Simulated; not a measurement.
# AcSe: finding the volume of zero pressure


Program: an electronic-structure code. Level of theory: DFT PBE, scalar-relativistic, plane waves, PAW. These are calculated values, not measurements.

### Step 1. The structure to begin with

The structure is cubic, space group Pm-3m (No. 221). Conventional cell: a = 4.007 Å, b = 4.007 Å, c = 4.007 Å, α = 90.00°, β = 90.00°, γ = 90.00°. Ac (site symmetry m-3m) is surrounded by 8 Se at 3.47 Å. Around Se (site symmetry m-3m) lie 8 Ac at 3.47 Å.

Coordinates:

```cif
data_structure
_symmetry_space_group_name_H-M 'P 1'
_symmetry_Int_Tables_number 1
_cell_length_a 4.0071
_cell_length_b 4.0071
_cell_length_c 4.0071
_cell_angle_alpha 90.000
_cell_angle_beta 90.000
_cell_angle_gamma 90.000
_cell_volume 64.34
loop_
_atom_site_label
_atom_site_type_symbol
_atom_site_fract_x
_atom_site_fract_y
_atom_site_fract_z
_atom_site_occupancy
Ac1 Ac 0.00000 0.00000 0.00000 1
Se1 Se 0.50000 0.50000 0.50000 1
```

### Step 2. Coarse mesh, 32.17 Å³/atom

The input, input.yaml:

```yaml
crystal:
  lattice:
    - [4.007064848, 0.0, 0.0]
    - [0.0, 4.007064848, 0.0]
    - [0.0, 0.0, 4.007064848]
  atoms:
    - { symbol: Ac, position: [0.0, 0.0, 0.0] }
    - { symbol: Se, position: [0.5, 0.5, 0.5] }
basis:
  ecutwfc: 600
  ecutrho_ratio: 5
kpoints:
  mp_grid: { grid: [6, 6, 6] }
hamiltonian:
  xc: pbe
scf:
  occupations: { method: gaussian, width: 0.1 }
output:
  forces: true
  stress: true
  eigenvalues: true
```

Started as:

```sh
$ dft run input.yaml --threads 2 --pin off --max-ram 4096MiB --backend cpu --events-out ev --progress --plain --runs-dir out
```

The program printed (excerpt; [...] marks lines left out):

```text
Warning: RAYON_NUM_THREADS=2 ignored (pool sized by the plan → 2); use --threads N
[...]
Pseudopotentials: kind: paw
Pseudopotential: Ac, paw, valence charge 21, recommended cutoff 590 eV (normal), Ac.paw
Pseudopotential: Se, paw, valence charge 16, recommended cutoff 420 eV (normal), Se.paw
Functional definition: PBE
[...]
Crystal: 2 atoms, lattice volume = 64.340 Å³
Basis set: ecut = 600 eV, 2109 PW (Γ), exchange–correlation on 72×72×72 points (8 copies of the dense FFT grid, shifted against one another)
Bands: 23, of which v1, the nominal top of the filled ones, is band 19 counted from 1 (18 counted from 0)
Symmetry: 48 space group operations
Space group: Pm-3m (ITA 221), of the structure as read, at distance tolerance 4.0e-5 Å
k-points: 20 of 216
[...]
SCF iter   1: F=—  HF=-21509.793960 eV  |F-HF|=—  |Δ(HF+E_count)|=         —  Δρ=7.83e-2  dr2=9.76e0  ethr=3.10e-3  ⟨swp⟩=10.2  Hψ=2656  notcnv=0
[...]
SCF iter   8: F=-21506.775238 eV  HF=-21506.775238 eV  |F-HF|=7.49e-9  |Δ(HF+E_count)|=   3.66e-9  Δρ=4.23e-6  dr2=1.43e-8  ethr=2.70e-10  ⟨swp⟩=10.2  Hψ=2702  notcnv=0
[...]
SCF converged after 8 iterations
Free energy (F): -21506.775238 eV
[...]
E sigma→0 (E₀):  -21506.772076 eV
Entropy (-TS):   -0.006324 eV (-3.162 meV/atom)
Fermi energy:    12.969204 eV
[...]
--- Forces (eV/Å), atoms counted from 1 ---
  atom   1  Ac    -0.00000000    -0.00000000    -0.00000000
  atom   2  Se     0.00000000    -0.00000000     0.00000000
[...]
--- Stress (GPa, compression-positive) ---
       -5.480877       0.000000       0.000000
        0.000000      -5.480877       0.000000
        0.000000       0.000000      -5.480877
  P = ⅓ Tr σ = -5.4809 GPa (-54.809 kbar)
--- Band table (eV; the first three rows and the last of 20) ---
  k-point 0: bands = ["-62.5336", "-62.5336", "-62.5336", "-62.5144", "-62.5144", "-35.2698", "-35.2698", "-35.2698", "-35.2676", "-35.2676", "-23.2687", "-2.7001", "-2.7001", "-2.7001", "-0.7779", "10.5748", "10.5748", "10.5748", "11.7494", "11.7494", "12.5400", "16.7970", "16.7970"]
[...]
```

It took 4.3 s on 2 threads of Arm Neoverse N1, shared host; peak memory 0.46 GiB.

### Step 3. Coarse mesh, 30.99 Å³/atom

Changes to input.yaml since step 2:

```diff
@@ -2,5 +2,5 @@
   lattice:
-    - [4.007064848, 0.0, 0.0]
-    - [0.0, 4.007064848, 0.0]
-    - [0.0, 0.0, 4.007064848]
+    - [3.9576530961, 0.0, 0.0]
+    - [0.0, 3.9576530961, 0.0]
+    - [0.0, 0.0, 3.9576530961]
   atoms:
@@ -21 +21,5 @@
   eigenvalues: true
+  write_density: true
+  write_potential: true
+  elf: true
+  volumetric_format: npy
```

Started as:

```sh
$ dft run input.yaml --threads 2 --pin off --max-ram 4096MiB --backend cpu --events-out ev --progress --plain --runs-dir out
```

The program printed (excerpt; [...] marks lines left out):

```text
[...]
SCF converged after 8 iterations
Free energy (F): -21506.845398 eV
[...]
E sigma→0 (E₀):  -21506.842495 eV
Entropy (-TS):   -0.005806 eV (-2.903 meV/atom)
Fermi energy:    13.546784 eV
[...]
--- Forces (eV/Å), atoms counted from 1 ---
  atom   1  Ac     0.00000000    -0.00000000    -0.00000000
  atom   2  Se     0.00000000     0.00000000     0.00000000
[...]
--- Stress (GPa, compression-positive) ---
       -4.027487      -0.000000       0.000000
       -0.000000      -4.027487      -0.000000
        0.000000       0.000000      -4.027487
  P = ⅓ Tr σ = -4.0275 GPa (-40.275 kbar)
--- Band table (eV; the first three rows and the last of 20) ---
  k-point 0: bands = ["-61.8445", "-61.8445", "-61.8445", "-61.8253", "-61.8253", "-34.7316", "-34.7316", "-34.7316", "-34.7292", "-34.7292", "-22.6068", "-2.0334", "-2.0334", "-2.0334", "-0.3355", "11.1261", "11.1261", "11.1261", "12.2372", "12.2372", "13.3098", "17.4199", "17.4199"]
[...]
```

Run time: 4.2 s. Hardware: 2 threads of Arm Neoverse N1, shared host; peak memory 0.46 GiB.

### Step 4. Coarse mesh, 29.44 Å³/atom

The input, input.yaml:

```yaml
crystal:
  lattice:
    - [3.8905612689, 0.0, 0.0]
    - [0.0, 3.8905612689, 0.0]
    - [0.0, 0.0, 3.8905612689]
  atoms:
    - { symbol: Ac, position: [0.0, 0.0, 0.0] }
    - { symbol: Se, position: [0.5, 0.5, 0.5] }
basis:
  ecutwfc: 600
  ecutrho_ratio: 5
kpoints:
  mp_grid: { grid: [6, 6, 6] }
hamiltonian:
  xc: pbe
scf:
  occupations: { method: gaussian, width: 0.1 }
output:
  forces: true
  stress: true
  eigenvalues: true
```

Started as:

```sh
$ dft run input.yaml --threads 2 --pin off --max-ram 4096MiB --backend cpu --events-out ev --progress --plain --runs-dir out
```

The program printed (excerpt; [...] marks lines left out):

```text
[...]
SCF converged after 8 iterations
Free energy (F): -21506.901093 eV
[...]
E sigma→0 (E₀):  -21506.898001 eV
Entropy (-TS):   -0.006185 eV (-3.092 meV/atom)
Fermi energy:    14.375876 eV
[...]
--- Forces (eV/Å), atoms counted from 1 ---
  atom   1  Ac    -0.00000000     0.00000000     0.00000000
  atom   2  Se     0.00000000    -0.00000000     0.00000000
[...]
--- Stress (GPa, compression-positive) ---
       -1.671649       0.000000       0.000000
        0.000000      -1.671649       0.000000
        0.000000       0.000000      -1.671649
  P = ⅓ Tr σ = -1.6716 GPa (-16.716 kbar)
--- Band table (eV; the first three rows and the last of 20) ---
  k-point 0: bands = ["-60.8612", "-60.8612", "-60.8612", "-60.8416", "-60.8416", "-33.9621", "-33.9621", "-33.9621", "-33.9594", "-33.9594", "-21.6664", "-1.0846", "-1.0846", "-1.0846", "0.2975", "11.9231", "11.9231", "11.9231", "12.9334", "12.9334", "14.4320", "18.3060", "18.3060"]
[...]
```

It took 3.1 s on 2 threads of Arm Neoverse N1, shared host; peak memory 0.44 GiB.

### Step 5. Coarse mesh, 28.56 Å³/atom

Changes to input.yaml since step 4:

```diff
@@ -2,5 +2,5 @@
   lattice:
-    - [3.8905612689, 0.0, 0.0]
-    - [0.0, 3.8905612689, 0.0]
-    - [0.0, 0.0, 3.8905612689]
+    - [3.8514212382, 0.0, 0.0]
+    - [0.0, 3.8514212382, 0.0]
+    - [0.0, 0.0, 3.8514212382]
   atoms:
@@ -21 +21,5 @@
   eigenvalues: true
+  write_density: true
+  write_potential: true
+  elf: true
+  volumetric_format: npy
```

Started as:

```sh
$ dft run input.yaml --threads 2 --pin off --max-ram 4096MiB --backend cpu --events-out ev --progress --plain --runs-dir out
```

The program printed (excerpt; [...] marks lines left out):

```text
[...]
SCF converged after 8 iterations
Free energy (F): -21506.910443 eV
[...]
E sigma→0 (E₀):  -21506.907410 eV
Entropy (-TS):   -0.006065 eV (-3.033 meV/atom)
Fermi energy:    14.875960 eV
[...]
--- Forces (eV/Å), atoms counted from 1 ---
  atom   1  Ac    -0.00000000     0.00000000    -0.00000000
  atom   2  Se     0.00000000     0.00000000     0.00000000
[...]
--- Stress (GPa, compression-positive) ---
        0.036040      -0.000000       0.000000
       -0.000000       0.036040       0.000000
        0.000000       0.000000       0.036040
  P = ⅓ Tr σ = 0.0360 GPa (0.360 kbar)
--- Band table (eV; the first three rows and the last of 20) ---
  k-point 0: bands = ["-60.2627", "-60.2627", "-60.2627", "-60.2430", "-60.2430", "-33.4873", "-33.4873", "-33.4873", "-33.4843", "-33.4843", "-21.0967", "-0.5085", "-0.5085", "-0.5085", "0.6872", "12.4171", "12.4171", "12.4171", "13.3579", "13.3579", "15.1302", "18.8438", "18.8438"]
[...]
```

Wall time 4.6 s (2 threads of Arm Neoverse N1, shared host); peak memory 0.45 GiB.

### Step 6. Fine mesh, 28.56 Å³/atom

Changes to input.yaml since step 5:

```diff
@@ -12,3 +12,3 @@
 kpoints:
-  mp_grid: { grid: [6, 6, 6] }
+  mp_grid: { grid: [12, 12, 12] }
 hamiltonian:
@@ -21,5 +21,7 @@
   eigenvalues: true
-  write_density: true
-  write_potential: true
-  elf: true
-  volumetric_format: npy
+checkpoint:
+  read: start.run
+  write: ck
+  compress: false
+  write_wavefunctions: false
+  write_every: 100000
```

Started as:

```sh
$ dft run input.yaml --threads 2 --pin off --max-ram 4096MiB --backend cpu --events-out ev --progress --plain --runs-dir out
```

The program printed (excerpt; [...] marks lines left out):

```text
[...]
SCF converged after 4 iterations
Free energy (F): -21506.935663 eV
[...]
E sigma→0 (E₀):  -21506.931446 eV
Entropy (-TS):   -0.008434 eV (-4.217 meV/atom)
Fermi energy:    14.818103 eV
[...]
--- Forces (eV/Å), atoms counted from 1 ---
  atom   1  Ac    -0.00000000     0.00000000    -0.00000000
  atom   2  Se     0.00000000    -0.00000000    -0.00000000
[...]
--- Stress (GPa, compression-positive) ---
       -0.205372       0.000000       0.000000
        0.000000      -0.205372       0.000000
        0.000000       0.000000      -0.205372
  P = ⅓ Tr σ = -0.2054 GPa (-2.054 kbar)
--- Band table (eV; the first three rows and the last of 84) ---
  k-point 0: bands = ["-60.2678", "-60.2678", "-60.2678", "-60.2481", "-60.2481", "-33.4843", "-33.4843", "-33.4843", "-33.4813", "-33.4813", "-21.1010", "-0.5122", "-0.5122", "-0.5122", "0.6900", "12.4193", "12.4193", "12.4193", "13.3569", "13.3569", "15.1302", "18.8407", "18.8407"]
[...]
```

Run time: 8.4 s. Hardware: 2 threads of Arm Neoverse N1, shared host; peak memory 0.53 GiB.

start.run is the saved state of the run that this one goes on from; the log says what is read from it.

### Step 7. Fine mesh, 28.45 Å³/atom

The input, input.yaml:

```yaml
crystal:
  lattice:
    - [3.8462791477, 0.0, 0.0]
    - [0.0, 3.8462791477, 0.0]
    - [0.0, 0.0, 3.8462791477]
  atoms:
    - { symbol: Ac, position: [0.0, 0.0, 0.0] }
    - { symbol: Se, position: [0.5, 0.5, 0.5] }
basis:
  ecutwfc: 600
  ecutrho_ratio: 5
kpoints:
  mp_grid: { grid: [12, 12, 12] }
hamiltonian:
  xc: pbe
scf:
  occupations: { method: gaussian, width: 0.1 }
output:
  forces: true
  stress: true
  eigenvalues: true
```

Started as:

```sh
$ dft run input.yaml --threads 2 --pin off --max-ram 4096MiB --backend cpu --events-out ev --progress --plain --runs-dir out
```

The program printed (excerpt; [...] marks lines left out):

```text
Warning: RAYON_NUM_THREADS=2 ignored (pool sized by the plan → 2); use --threads N
[...]
[... 4 set-up lines as earlier in the session ...]
[...]
Crystal: 2 atoms, lattice volume = 56.901 Å³
Basis set: ecut = 600 eV, 1935 PW (Γ), exchange–correlation on 72×72×72 points (8 copies of the dense FFT grid, shifted against one another)
Bands: 23, of which v1, the nominal top of the filled ones, is band 19 counted from 1 (18 counted from 0)
[... 1 set-up line as earlier in the session ...]
Space group: Pm-3m (ITA 221), of the structure as read, at distance tolerance 3.8e-5 Å
k-points: 84 of 1728
[...]
SCF iter   1: F=—  HF=-21509.860416 eV  |F-HF|=—  |Δ(HF+E_count)|=         —  Δρ=8.13e-2  dr2=8.85e0  ethr=3.10e-3  ⟨swp⟩=9.7  Hψ=11451  notcnv=0
[...]
SCF iter   9: F=-21506.935781 eV  HF=-21506.935781 eV  |F-HF|=4.73e-11  |Δ(HF+E_count)|=   1.12e-8  Δρ=1.11e-6  dr2=4.09e-10  ethr=7.08e-11  ⟨swp⟩=2.0  Hψ=6714  notcnv=0
[...]
SCF converged after 9 iterations
Free energy (F): -21506.935781 eV
[...]
E sigma→0 (E₀):  -21506.931578 eV
Entropy (-TS):   -0.008407 eV (-4.203 meV/atom)
Fermi energy:    14.885481 eV
[...]
--- Forces (eV/Å), atoms counted from 1 ---
  atom   1  Ac    -0.00000000     0.00000000     0.00000000
  atom   2  Se     0.00000000    -0.00000000    -0.00000000
[...]
--- Stress (GPa, compression-positive) ---
        0.040360       0.000000       0.000000
        0.000000       0.040360       0.000000
        0.000000       0.000000       0.040360
  P = ⅓ Tr σ = 0.0404 GPa (0.404 kbar)
--- Band table (eV; the first three rows and the last of 84) ---
  k-point 0: bands = ["-60.1879", "-60.1879", "-60.1879", "-60.1682", "-60.1682", "-33.4212", "-33.4212", "-33.4212", "-33.4181", "-33.4181", "-21.0251", "-0.4353", "-0.4353", "-0.4353", "0.7421", "12.4857", "12.4857", "12.4857", "13.4137", "13.4137", "15.2243", "18.9124", "18.9124"]
[...]
```

Wall time 12 s (2 threads of Arm Neoverse N1, shared host); peak memory 0.53 GiB.

### Step 8. Pressure against volume

| mesh | volume (Å³/atom) | pressure (GPa) | gap on the mesh |
| --- | --- | --- | --- |
| 6×6×6 | 32.170 | -5.48 | none (metal) |
| 6×6×6 | 30.994 | -4.03 | none (metal) |
| 6×6×6 | 29.445 | -1.67 | none (metal) |
| 6×6×6 | 28.565 | 0.04 | none (metal) |
| 12×12×12 | 28.565 | -0.21 | none (metal) |
| 12×12×12 | 28.451 | 0.04 | none (metal) |

### Step 9. What came out

| quantity | value |
| --- | --- |
| relaxed cell | a = 3.846 Å, b = 3.846 Å, c = 3.846 Å, α = 90.00°, β = 90.00°, γ = 90.00° |
| volume | 28.45 Å³/atom |
| pressure left | 0.04 GPa |
| gap on the mesh | none (metal) |

**Reading.** 6 runs bring the pressure to 0.04 GPa, at 88 % of the first volume. These runs have no spin-orbit coupling; with Ac it would split and shift bands. Spin polarisation was off, and a magnetic state may lie lower.
